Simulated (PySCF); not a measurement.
# Ways to converge the SCF of Cl

The same problem is solved with other solver options, one edit a run.

Method: method and basis as typed in the scripts; program: PySCF 2.14.0.

4 further runs of the same task are left out: 4 that didn't finish.

## 1. The atom

Cl: 1 atom, charge 0, spin multiplicity 2.

## 2. The base run

The input, input.py:

```python
from pyscf import gto, scf, mcscf, mrpt

mol = gto.M(
    atom='Cl 0 0 0',
    basis='cc-pvtz',
    charge=0,
    spin=1,
    symmetry=True,
    verbose=4,
)
mf = scf.ROHF(mol)
mf.kernel()
mc = mcscf.CASSCF(mf, 5, 5)
mc.kernel()
mc.analyze()
mrpt.NEVPT(mc).kernel()
mf.dip_moment()
print('orbital energies (hartree):', mf.mo_energy[..., max(0, mol.nelec[1]-3):mol.nelec[0]+3].round(4))
```

The run is started by

```bash
OMP_NUM_THREADS=1 python input.py
```

The log of this run is left out.

Base result: E(SCF) = -459.478762 Eh, 6 cycles, E(CAS) − E(SCF) = -0.00750 Eh, NEVPT2 = -0.18225 Eh.

## 3. Cycle limit 8

Edit 1 changes cycle limit: 50 → 8.

Changes to input.py since step 2:

```diff
@@ -11,2 +11,3 @@
 mf = scf.ROHF(mol)
+mf.max_cycle = 8
 mf.kernel()
```

The run is started by

```bash
OMP_NUM_THREADS=1 python input.py
```

What it wrote:

```text
PySCF version 2.14.0

[INPUT] verbose = 4
[INPUT] num. atoms = 1
[INPUT] num. electrons = 17
[INPUT] charge = 0
[INPUT] spin (= nelec alpha-beta = 2S) = 1
[INPUT] symmetry True subgroup None
[INPUT] Mole.unit = angstrom
[INPUT] Symbol           X                Y                Z      unit          X                Y                Z       unit  Magmom
[INPUT]  1 Cl     0.000000000000   0.000000000000   0.000000000000 AA    0.000000000000   0.000000000000   0.000000000000 Bohr   0.0

nuclear repulsion = 0
point group symmetry = SO3
symmetry origin: [0. 0. 0.]
symmetry axis x: [1. 0. 0.]
symmetry axis y: [0. 1. 0.]
symmetry axis z: [0. 0. 1.]
num. orbitals of irrep s+0 = 5
num. orbitals of irrep p-1 = 4
num. orbitals of irrep p+0 = 4
num. orbitals of irrep p+1 = 4
num. orbitals of irrep d-2 = 2
num. orbitals of irrep d-1 = 2
num. orbitals of irrep d+0 = 2
num. orbitals of irrep d+1 = 2
num. orbitals of irrep d+2 = 2
num. orbitals of irrep f-3 = 1
num. orbitals of irrep f-2 = 1
num. orbitals of irrep f-1 = 1
num. orbitals of irrep f+0 = 1
num. orbitals of irrep f+1 = 1
num. orbitals of irrep f+2 = 1
num. orbitals of irrep f+3 = 1
number of shells = 9
number of NR pGTOs = 59
number of NR cGTOs = 34
basis = cc-pvtz
ecp = {}

******** <class 'pyscf.scf.hf_symm.SymAdaptedROHF'> ********
method = SymAdaptedROHF
initial guess = minao
damping factor = 0
level_shift factor = 0
DIIS = <class 'pyscf.scf.diis.CDIIS'>
diis_start_cycle = 1
diis_space = 8
diis_damp = 0
SCF conv_tol = 1e-09
SCF conv_tol_grad = None
SCF max_cycles = 8
direct_scf = True
direct_scf_tol = 1e-13
num. doubly occ = 8  num. singly occ = 1
Freeze 0 electrons in irreps []
    17 free electrons in irreps s+0 p-1 p+0 p+1 d-2 d-1 d+0 d+1 d+2 f-3 f-2 f-1 f+0 f+1 f+2 f+3
Set gradient conv threshold to 3.16228e-05
init E= -459.267133697532
HOMO (p+0) = -0.433830974697165  LUMO (p+0) = 0.476721878391332
cycle= 1 E= -459.476565894182  delta_E= -0.209  |g|= 0.0705  |ddm|= 0.481
HOMO (p+0) = -0.315364079102681  LUMO (p+0) = 0.471970560294744
cycle= 2 E= -459.478654389734  delta_E= -0.00209  |g|= 0.0257  |ddm|= 0.0883
HOMO (p+0) = -0.298495732827778  LUMO (p+0) = 0.47335788924561
cycle= 3 E= -459.478759264582  delta_E= -0.000105  |g|= 0.00288  |ddm|= 0.0117
HOMO (p+0) = -0.297421349312116  LUMO (p+0) = 0.472710968004158
cycle= 4 E= -459.478762185415  delta_E= -2.92e-06  |g|= 0.00035  |ddm|= 0.0027
HOMO (p+0) = -0.297548652690966  LUMO (p+0) = 0.472581598797383
cycle= 5 E= -459.478762245686  delta_E= -6.03e-08  |g|= 4.93e-05  |ddm|= 0.000411
HOMO (p+0) = -0.297532479742706  LUMO (p+0) = 0.472572777122065
cycle= 6 E= -459.478762246426  delta_E= -7.39e-10  |g|= 2.08e-06  |ddm|= 4.68e-05
HOMO (p+0) = -0.297531729245793  LUMO (p+0) = 0.472572080592846
Extra cycle  E= -459.478762246428  delta_E= -2.61e-12  |g|= 5.48e-07  |ddm|= 2.34e-06
converged SCF energy = -459.478762246428

******** <class 'pyscf.mcscf.mc1step_symm.SymAdaptedCASSCF'> ********
CAS (3e+2e, 5o), ncore = 6, nvir = 23
max_cycle_macro = 50
max_cycle_micro = 4
conv_tol = 1e-07
conv_tol_grad = None
orbital rotation max_stepsize = 0.02
orbital rotation threshold for CI restart = 0.01
augmented hessian ah_max_cycle = 30
augmented hessian ah_conv_tol = 1e-12
augmented hessian ah_linear dependence = 1e-14
augmented hessian ah_level shift = 1e-08
augmented hessian ah_start_tol = 2.5
augmented hessian ah_start_cycle = 3
augmented hessian ah_grad_trust_region = 3
kf_trust_region = 3
kf_interval = 4
ci_response_space = 4
ci_grad_trust_region = 3
with_dep4 0
natorb = False
canonicalization = True
sorting_mo_energy = False
ao2mo_level = 2
internal_rotation = False
******** <class 'pyscf.fci.direct_spin1_symm.FCISolver'> ********
max. cycles = 50
conv_tol = 1e-08
davidson only = False
linear dependence = 1e-12
level shift = 0.001
max iter space = 12
nroots = 1
pspace_size = 400
spin = None
CI wfn symmetry = None
Symmetries of active orbitals: p-1 p+1 p+0 p+0 p-1

WARN: Wave-function symmetry for SO3 not supported. Wfn symmetry is mapped to D2h/C2v group.

WARN: mwfnsym Id 5 not found in group SO3. This might be caused by the projection from high-symmetry group to D2h symmetry.

Active space CI wfn symmetry = 5
CASCI E = -459.482922851879  S^2 = 0.7500000
Set conv_tol_grad to 0.000316228
macro iter   1 ( 21 JK    4 micro), CASSCF E = -459.485890060981  dE = -2.96720910e-03  S^2 = 0.7500000
               |grad[o]|=0.00855  |grad[c]|=0.0051  |ddm|=0.00292  |maxRot[o]|=0.312
macro iter   2 ( 12 JK    3 micro), CASSCF E = -459.486189518014  dE = -2.99457033e-04  S^2 = 0.7500000
               |grad[o]|=0.00354  |grad[c]|=0.0027  |ddm|=0.000897  |maxRot[o]|=0.113
macro iter   3 (  7 JK    2 micro), CASSCF E = -459.486247673307  dE = -5.81552932e-05  S^2 = 0.7500000
               |grad[o]|=0.000799  |grad[c]|=0.00517  |ddm|=0.00134  |maxRot[o]|=0.0699
macro iter   4 (  4 JK    1 micro), CASSCF E = -459.486260627363  dE = -1.29540561e-05  S^2 = 0.7500000
               |grad[o]|=0.000664  |grad[c]|=0.00251  |ddm|=0.000733  |maxRot[o]|=0.0326
macro iter   5 (  3 JK    1 micro), CASSCF E = -459.486261513916  dE = -8.86552471e-07  S^2 = 0.7500000
               |grad[o]|=0.000546  |grad[c]|=0.000614  |ddm|=0.000321  |maxRot[o]|=0.00642
macro iter   6 (  3 JK    1 micro), CASSCF E = -459.486261598087  dE = -8.41713472e-08  S^2 = 0.7500000
               |grad[o]|=0.000259  |grad[c]|=0.000188  |ddm|=9.4e-05  |maxRot[o]|=0.00173
1-step CASSCF converged in   6 macro ( 50 JK  12 micro) steps
CASSCF canonicalization
Density matrix diagonal elements [1.99474618e+00 1.99985847e+00 9.98490477e-01 1.70543465e-03
 5.19944680e-03]
CASSCF energy = -459.486261598087
CASCI E = -459.486261598087  E(CI) = -7.35893129894509  S^2 = 0.7500000
Natural occ [1.99477052e+00 1.99985847e+00 9.98495692e-01 1.70022052e-03
 5.17510340e-03]
Natural orbital (expansion on meta-Lowdin AOs) in CAS space
               #1        #2        #3        #4        #5
0 Cl 1s          0.00000   0.00000   0.00000   0.00000   0.00000
0 Cl 2s          0.00000   0.00000   0.00000   0.00000   0.00000
0 Cl 3s          0.00000   0.00000   0.00000   0.00000   0.00000
0 Cl 4s          0.00000   0.00000   0.00000  -0.00000  -0.00000
0 Cl 5s         -0.00000  -0.00000  -0.00000   0.00000  -0.00000
0 Cl 2px         0.00000   0.04068   0.00000   0.00000   0.00000
0 Cl 2py        -0.05723   0.00000   0.00000   0.00000   0.00041
0 Cl 2pz         0.00000   0.00000  -0.00418   0.00180   0.00000
0 Cl 3px         0.00000   0.99914   0.00000   0.00000   0.00000
0 Cl 3py         0.99835   0.00000   0.00000   0.00000   0.00060
0 Cl 3pz         0.00000   0.00000   0.99942   0.02804   0.00000
0 Cl 4px        -0.00000   0.00657  -0.00000   0.00000  -0.00000
0 Cl 4py         0.00215   0.00000  -0.00000   0.00000  -0.92549
0 Cl 4pz        -0.00000  -0.00000   0.03323  -0.91781   0.00000
0 Cl 5px        -0.00000  -0.00541  -0.00000  -0.00000  -0.00000
0 Cl 5py        -0.00374   0.00000  -0.00000   0.00000  -0.37878
0 Cl 5pz         0.00000  -0.00000  -0.00627  -0.39603  -0.00000
0 Cl 3dxy       -0.00000   0.00000  -0.00000   0.00000   0.00000
0 Cl 3dyz        0.00000  -0.00000   0.00000  -0.00000  -0.00000
0 Cl 3dz^2      -0.00000  -0.00000  -0.00000   0.00000  -0.00000
0 Cl 3dxz        0.00000  -0.00000   0.00000  -0.00000   0.00000
0 Cl 3dx2-y2     0.00000  -0.00000  -0.00000   0.00000   0.00000
0 Cl 4dxy       -0.00000   0.00000  -0.00000   0.00000   0.00000
0 Cl 4dyz        0.00000  -0.00000  -0.00000   0.00000  -0.00000
0 Cl 4dz^2      -0.00000   0.00000  -0.00000   0.00000  -0.00000
0 Cl 4dxz       -0.00000   0.00000   0.00000  -0.00000   0.00000
0 Cl 4dx2-y2    -0.00000  -0.00000  -0.00000   0.00000  -0.00000
0 Cl 4f-3       -0.00000  -0.00000  -0.00000   0.00000   0.00000
0 Cl 4f-2        0.00000  -0.00000  -0.00000   0.00000  -0.00000
0 Cl 4f-1       -0.00000  -0.00000  -0.00000   0.00000  -0.00000
0 Cl 4f+0        0.00000  -0.00000   0.00000  -0.00000  -0.00000
0 Cl 4f+1       -0.00000  -0.00000   0.00000  -0.00000   0.00000
0 Cl 4f+2       -0.00000   0.00000   0.00000   0.00000   0.00000
0 Cl 4f+3        0.00000   0.00000  -0.00000   0.00000  -0.00000
<mo_coeff-mcscf|mo_coeff-hf>  1      1        1.00000000
<mo_coeff-mcscf|mo_coeff-hf>  2      2        1.00000000
<mo_coeff-mcscf|mo_coeff-hf>  3      3        0.99999998
<mo_coeff-mcscf|mo_coeff-hf>  4      4        0.99846606
<mo_coeff-mcscf|mo_coeff-hf>  5      5        0.99909487
<mo_coeff-mcscf|mo_coeff-hf>  6      6        0.99999997
<mo_coeff-mcscf|mo_coeff-hf>  7      7        0.99846107
<mo_coeff-mcscf|mo_coeff-hf>  8      8        0.99909459
<mo_coeff-mcscf|mo_coeff-hf>  9      9        0.99999759
<mo_coeff-mcscf|mo_coeff-hf>  10     10       0.88812539
<mo_coeff-mcscf|mo_coeff-hf>  10     31       0.45960086
<mo_coeff-mcscf|mo_coeff-hf>  11     11       0.89816753
<mo_coeff-mcscf|mo_coeff-hf>  11     32       0.43965265
<mo_coeff-mcscf|mo_coeff-hf>  12     12       0.99999970
<mo_coeff-mcscf|mo_coeff-hf>  13     13       0.99999997
<mo_coeff-mcscf|mo_coeff-hf>  14     14       0.99999998
<mo_coeff-mcscf|mo_coeff-hf>  15     15       0.99999998
<mo_coeff-mcscf|mo_coeff-hf>  16     16       0.99999998
<mo_coeff-mcscf|mo_coeff-hf>  17     17       0.99999998
<mo_coeff-mcscf|mo_coeff-hf>  18     18       0.99999998
<mo_coeff-mcscf|mo_coeff-hf>  19     19       0.99999998
<mo_coeff-mcscf|mo_coeff-hf>  20     20       0.99999998
<mo_coeff-mcscf|mo_coeff-hf>  21     21       0.99999998
<mo_coeff-mcscf|mo_coeff-hf>  22     22       0.99999998
<mo_coeff-mcscf|mo_coeff-hf>  23     23       0.99999998
<mo_coeff-mcscf|mo_coeff-hf>  24     24       1.00000000
<mo_coeff-mcscf|mo_coeff-hf>  25     25       1.00000000
<mo_coeff-mcscf|mo_coeff-hf>  26     26       1.00000000
<mo_coeff-mcscf|mo_coeff-hf>  27     27       1.00000000
<mo_coeff-mcscf|mo_coeff-hf>  28     28       1.00000000
<mo_coeff-mcscf|mo_coeff-hf>  29     29       1.00000000
<mo_coeff-mcscf|mo_coeff-hf>  30     30       1.00000000
<mo_coeff-mcscf|mo_coeff-hf>  31     10      -0.45960102
<mo_coeff-mcscf|mo_coeff-hf>  31     31       0.88812300
<mo_coeff-mcscf|mo_coeff-hf>  32     11      -0.43965293
<mo_coeff-mcscf|mo_coeff-hf>  32     32       0.89816253
<mo_coeff-mcscf|mo_coeff-hf>  33     33       0.99999998
<mo_coeff-mcscf|mo_coeff-hf>  34     34       0.99999999
** Largest CI components **
  [alpha occ-orbitals] [beta occ-orbitals]            CI coefficient
  [0 1 2]              [0 1]                           0.998229166116
 ** Mulliken pop on meta-lowdin orthogonal AOs  **
 ** Mulliken pop  **
pop of  0 Cl 1s           2.00000
pop of  0 Cl 2s           1.99996
pop of  0 Cl 3s           1.99995
pop of  0 Cl 4s           0.00002
pop of  0 Cl 5s           0.00007
pop of  0 Cl 2px          2.00000
pop of  0 Cl 2py          1.99998
pop of  0 Cl 2pz          1.99997
pop of  0 Cl 3px          1.99971
pop of  0 Cl 3py          1.99475
pop of  0 Cl 3pz          0.99737
pop of  0 Cl 4px          0.00009
pop of  0 Cl 4py          0.00444
pop of  0 Cl 4pz          0.00254
pop of  0 Cl 5px          0.00006
pop of  0 Cl 5py          0.00077
pop of  0 Cl 5pz          0.00032
pop of  0 Cl 3dxy         0.00000
pop of  0 Cl 3dyz         0.00000
pop of  0 Cl 3dz^2        0.00000
pop of  0 Cl 3dxz         0.00000
pop of  0 Cl 3dx2-y2      0.00000
pop of  0 Cl 4dxy         0.00000
pop of  0 Cl 4dyz         0.00000
pop of  0 Cl 4dz^2        0.00000
pop of  0 Cl 4dxz         0.00000
pop of  0 Cl 4dx2-y2      0.00000
pop of  0 Cl 4f-3         0.00000
pop of  0 Cl 4f-2         0.00000
pop of  0 Cl 4f-1         0.00000
pop of  0 Cl 4f+0         0.00000
pop of  0 Cl 4f+1         0.00000
pop of  0 Cl 4f+2         0.00000
pop of  0 Cl 4f+3         0.00000
 ** Mulliken atomic charges  **
charge of    0Cl =     -0.00000
Mulliken spin population analysis on meta-Lowdin AOs:
 ** Mulliken pop on meta-lowdin orthogonal AOs  **
 ** Mulliken pop  **
pop of  0 Cl 1s           0.00000
pop of  0 Cl 2s           0.00000
pop of  0 Cl 3s           0.00000
pop of  0 Cl 4s          -0.00000
pop of  0 Cl 5s          -0.00000
pop of  0 Cl 2px          0.00000
pop of  0 Cl 2py          0.00000
pop of  0 Cl 2pz          0.00002
pop of  0 Cl 3px          0.00000
pop of  0 Cl 3py          0.00038
pop of  0 Cl 3pz          0.99713
pop of  0 Cl 4px          0.00000
pop of  0 Cl 4py         -0.00015
pop of  0 Cl 4pz          0.00240
pop of  0 Cl 5px          0.00000
pop of  0 Cl 5py         -0.00005
pop of  0 Cl 5pz          0.00028
pop of  0 Cl 3dxy         0.00000
pop of  0 Cl 3dyz         0.00000
pop of  0 Cl 3dz^2        0.00000
pop of  0 Cl 3dxz         0.00000
pop of  0 Cl 3dx2-y2      0.00000
pop of  0 Cl 4dxy         0.00000
pop of  0 Cl 4dyz         0.00000
pop of  0 Cl 4dz^2        0.00000
pop of  0 Cl 4dxz         0.00000
pop of  0 Cl 4dx2-y2      0.00000
pop of  0 Cl 4f-3         0.00000
pop of  0 Cl 4f-2         0.00000
pop of  0 Cl 4f-1        -0.00000
pop of  0 Cl 4f+0         0.00000
pop of  0 Cl 4f+1         0.00000
pop of  0 Cl 4f+2         0.00000
pop of  0 Cl 4f+3         0.00000
 ** Mulliken atomic charges  **
charge of    0Cl =     16.00000
spop of 0 Cl 1s         0.00000
spop of 0 Cl 2s         0.00000
spop of 0 Cl 3s         0.00000
spop of 0 Cl 4s        -0.00000
spop of 0 Cl 5s        -0.00000
spop of 0 Cl 2px        0.00000
spop of 0 Cl 2py        0.00000
spop of 0 Cl 2pz        0.00002
spop of 0 Cl 3px        0.00000
spop of 0 Cl 3py        0.00038
spop of 0 Cl 3pz        0.99713
spop of 0 Cl 4px        0.00000
spop of 0 Cl 4py       -0.00015
spop of 0 Cl 4pz        0.00240
spop of 0 Cl 5px        0.00000
spop of 0 Cl 5py       -0.00005
spop of 0 Cl 5pz        0.00028
spop of 0 Cl 3dxy       0.00000
spop of 0 Cl 3dyz       0.00000
spop of 0 Cl 3dz^2      0.00000
spop of 0 Cl 3dxz       0.00000
spop of 0 Cl 3dx2-y2    0.00000
spop of 0 Cl 4dxy       0.00000
spop of 0 Cl 4dyz       0.00000
spop of 0 Cl 4dz^2      0.00000
spop of 0 Cl 4dxz       0.00000
spop of 0 Cl 4dx2-y2    0.00000
spop of 0 Cl 4f-3       0.00000
spop of 0 Cl 4f-2       0.00000
spop of 0 Cl 4f-1      -0.00000
spop of 0 Cl 4f+0       0.00000
spop of 0 Cl 4f+1       0.00000
spop of 0 Cl 4f+2       0.00000
spop of 0 Cl 4f+3       0.00000
Mulliken atomic spins:
spin of  0Cl =      1.00000

******** <class 'pyscf.mrpt.nevpt2.NEVPT'> ********
NEVPT2 (3e+2e, 5o), ncore = 6, nvir = 23
root = 0
Natural occ [1.99477052e+00 1.99985847e+00 9.98495692e-01 1.70022052e-03
 5.17510340e-03]
Natural orbital (expansion on meta-Lowdin AOs) in CAS space
               #1        #2        #3        #4        #5
0 Cl 1s          0.00000   0.00000   0.00000   0.00000   0.00000
0 Cl 2s          0.00000   0.00000   0.00000   0.00000   0.00000
0 Cl 3s          0.00000   0.00000   0.00000   0.00000   0.00000
0 Cl 4s          0.00000   0.00000   0.00000  -0.00000  -0.00000
0 Cl 5s         -0.00000  -0.00000  -0.00000   0.00000  -0.00000
0 Cl 2px         0.00000   0.04068   0.00000   0.00000   0.00000
0 Cl 2py        -0.05723   0.00000   0.00000   0.00000   0.00041
0 Cl 2pz         0.00000   0.00000  -0.00418   0.00180   0.00000
0 Cl 3px         0.00000   0.99914   0.00000   0.00000   0.00000
0 Cl 3py         0.99835   0.00000   0.00000   0.00000   0.00060
0 Cl 3pz         0.00000   0.00000   0.99942   0.02804   0.00000
0 Cl 4px        -0.00000   0.00657  -0.00000   0.00000  -0.00000
0 Cl 4py         0.00215   0.00000  -0.00000   0.00000  -0.92549
0 Cl 4pz        -0.00000  -0.00000   0.03323  -0.91781   0.00000
0 Cl 5px        -0.00000  -0.00541  -0.00000  -0.00000  -0.00000
0 Cl 5py        -0.00374   0.00000  -0.00000   0.00000  -0.37878
0 Cl 5pz         0.00000  -0.00000  -0.00627  -0.39603  -0.00000
0 Cl 3dxy       -0.00000   0.00000  -0.00000   0.00000   0.00000
0 Cl 3dyz        0.00000  -0.00000   0.00000  -0.00000  -0.00000
0 Cl 3dz^2      -0.00000  -0.00000  -0.00000   0.00000  -0.00000
0 Cl 3dxz        0.00000  -0.00000   0.00000  -0.00000   0.00000
0 Cl 3dx2-y2     0.00000  -0.00000  -0.00000   0.00000   0.00000
0 Cl 4dxy       -0.00000   0.00000  -0.00000   0.00000   0.00000
0 Cl 4dyz        0.00000  -0.00000  -0.00000   0.00000  -0.00000
0 Cl 4dz^2      -0.00000   0.00000  -0.00000   0.00000  -0.00000
0 Cl 4dxz       -0.00000   0.00000   0.00000  -0.00000   0.00000
0 Cl 4dx2-y2    -0.00000  -0.00000  -0.00000   0.00000  -0.00000
0 Cl 4f-3       -0.00000  -0.00000  -0.00000   0.00000   0.00000
0 Cl 4f-2        0.00000  -0.00000  -0.00000   0.00000  -0.00000
0 Cl 4f-1       -0.00000  -0.00000  -0.00000   0.00000  -0.00000
0 Cl 4f+0        0.00000  -0.00000   0.00000  -0.00000  -0.00000
0 Cl 4f+1       -0.00000  -0.00000   0.00000  -0.00000   0.00000
0 Cl 4f+2       -0.00000   0.00000   0.00000   0.00000   0.00000
0 Cl 4f+3        0.00000   0.00000  -0.00000   0.00000  -0.00000
<CAS-nat-orb|mo-hf>  7      7        0.99845776
<CAS-nat-orb|mo-hf>  8      8        0.99909459
<CAS-nat-orb|mo-hf>  9      9        0.99999632
<CAS-nat-orb|mo-hf>  10     10       0.88812204
<CAS-nat-orb|mo-hf>  10     31       0.45960456
<CAS-nat-orb|mo-hf>  11     11       0.89815983
<CAS-nat-orb|mo-hf>  11     32       0.43966079
Sr    (-1)',   E = -0.01140061090162
Si    (+1)',   E = -0.00034752400636
Sijrs (0)  ,   E = -0.01992922411961
Sijr  (+1) ,   E = -0.01004863384066
Srsi  (-1) ,   E = -0.03228474009442
Srs   (-2) ,   E = -0.06731935829416
Sij   (+2) ,   E = -0.00262239261267
Sir   (0)' ,   E = -0.03829680624063
Nevpt2 Energy = -0.182249290110130
Dipole moment(X, Y, Z, Debye):  0.00000,  0.00000,  0.00000
orbital energies (hartree): [-1.0722 -0.4902 -0.4902 -0.2975  0.4726  0.4828  0.4828]
```

Wall time 1.3 s (1 thread of Arm Neoverse V1, shared host); peak memory 0.12 GiB.

Result: E(SCF) = -459.478762 Eh (no change), 6 cycles, E(CAS) − E(SCF) = -0.00750 Eh, NEVPT2 = -0.18225 Eh.

Natural occupations of the active orbitals: 1.99, 2.00, 1.00, 0.00, 0.01. All lie within 0.1 of a whole number.

(Part 1 of 4 ends here.)
